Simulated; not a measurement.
# Sc5Te: one candidate of a structure search

The task: take a trial cell of Sc5Te to zero force and stress.

Method: DFT PBE, scalar-relativistic, plane waves, PAW.

## Step 1: Starting point

The structure is hexagonal, space group P6/mmm (No. 191). Conventional cell: a = 5.669 Å, b = 5.669 Å, c = 4.791 Å, α = 90.00°, β = 90.00°, γ = 120.00°. Sc (site symmetry mmm) is surrounded by 8 Sc at 2.83 to 2.90 Å and 4 Te at 3.71 Å. Sc (site symmetry -6m2) is surrounded by 9 Sc at 2.90 to 3.27 Å and 3 Te at 3.27 Å. Te (site symmetry 6/mmm) is surrounded by 18 Sc at 3.27 to 3.71 Å.

As a file:

```
CELL_PARAMETERS angstrom
5.66901 0.00000 0.00000
-2.83451 4.90951 0.00000
0.00000 0.00000 4.79105
ATOMIC_POSITIONS crystal
Sc 0.50000 0.00000 0.50000
Sc 0.50000 0.50000 0.50000
Sc 0.00000 0.50000 0.50000
Sc 0.33333 0.66667 0.00000
Sc 0.66667 0.33333 0.00000
Te 0.00000 0.00000 0.00000
```

A structure generator made this guess: species swapped into a database cell of YZn5 (P6/mmm, No. 191), with Te on the Y sites and Sc on the Zn sites. Its size is a rough estimate.

## Step 2: The guess as it stands, on a coarse mesh

Contents of input.yaml:

```yaml
crystal:
  lattice:
    - [5.66901396, 0.0, 0.0]
    - [-2.83450698, 4.9095101, 0.0]
    - [0.0, 0.0, 4.79105482]
  atoms:
    - { symbol: Sc, position: [0.5, 0.0, 0.5] }
    - { symbol: Sc, position: [0.5, 0.5, 0.5] }
    - { symbol: Sc, position: [0.0, 0.5, 0.5] }
    - { symbol: Sc, position: [0.33333333, 0.66666667, 0.0] }
    - { symbol: Sc, position: [0.66666667, 0.33333333, 0.0] }
    - { symbol: Te, position: [0.0, 0.0, 0.0] }
basis:
  ecutwfc: 420
kpoints:
  mp_grid: { grid: [6, 6, 4] }
hamiltonian:
  xc: pbe
scf:
  occupations: { method: gaussian, width: 0.1 }
  lower_state_search: "off"
output:
  forces: true
  stress: true
  eigenvalues: true
```

Run with:

```bash
dft run input.yaml --threads 1 --pin off --max-ram 2560MiB --backend cpu --events-out ev --progress --plain --runs-dir out
```

Standard output, shortened:

```text
Warning: RAYON_NUM_THREADS=1 ignored (pool sized by the plan → 1); use --threads N
[...]
Pseudopotentials: kind: paw
Pseudopotential: Sc, paw, valence charge 11, recommended cutoff 420 eV (normal), Sc.paw
Pseudopotential: Te, paw, valence charge 16, recommended cutoff 420 eV (normal), Te.paw
Functional definition: PBE
[...]
Crystal: 6 atoms, lattice volume = 133.345 Å³
Basis set: ecut = 420 eV, 2633 PW (Γ), exchange–correlation on 80×80×72 points (8 copies of the dense FFT grid, shifted against one another)
Bands: 43, of which v1, the nominal top of the filled ones, is band 36 counted from 1 (35 counted from 0)
Symmetry: 24 space group operations
Space group: P6/mmm (ITA 191), of the structure as read, at distance tolerance 5.1e-5 Å
[...]
SCF converged after 7 iterations
Free energy (F): -17655.879928 eV
[...]
E sigma→0 (E₀):  -17655.853883 eV
Entropy (-TS):   -0.052088 eV (-8.681 meV/atom)
Fermi energy:    11.675634 eV
[...]
--- Forces (eV/Å), atoms counted from 1 ---
  atom   1  Sc     0.00000000     0.00000000     0.00000000
  atom   2  Sc     0.00000000     0.00000000     0.00000000
  atom   3  Sc    -0.00000000     0.00000000     0.00000000
  atom   4  Sc     0.00000000    -0.00000000     0.00000000
  atom   5  Sc     0.00000000     0.00000000     0.00000000
  atom   6  Te    -0.00000000    -0.00000000     0.00000000
[...]
--- Stress (GPa, compression-positive) ---
        9.175457       0.000000       0.000000
       -0.000000       9.175457       0.000000
        0.000000       0.000000      14.311711
  P = ⅓ Tr σ = 10.8875 GPa (108.875 kbar)
--- Band table (eV; the first three rows and the last of 21) ---
[...]
```

Wall time 9.5 s (1 thread of Arm Neoverse V1, shared host); peak memory 0.42 GiB.

From the probe: pressure 10.9 GPa, largest force 0.00 eV/Å, gap on this mesh none (metal). A cheap, loose relaxation comes first.

(Continued in part 2 of 3.)
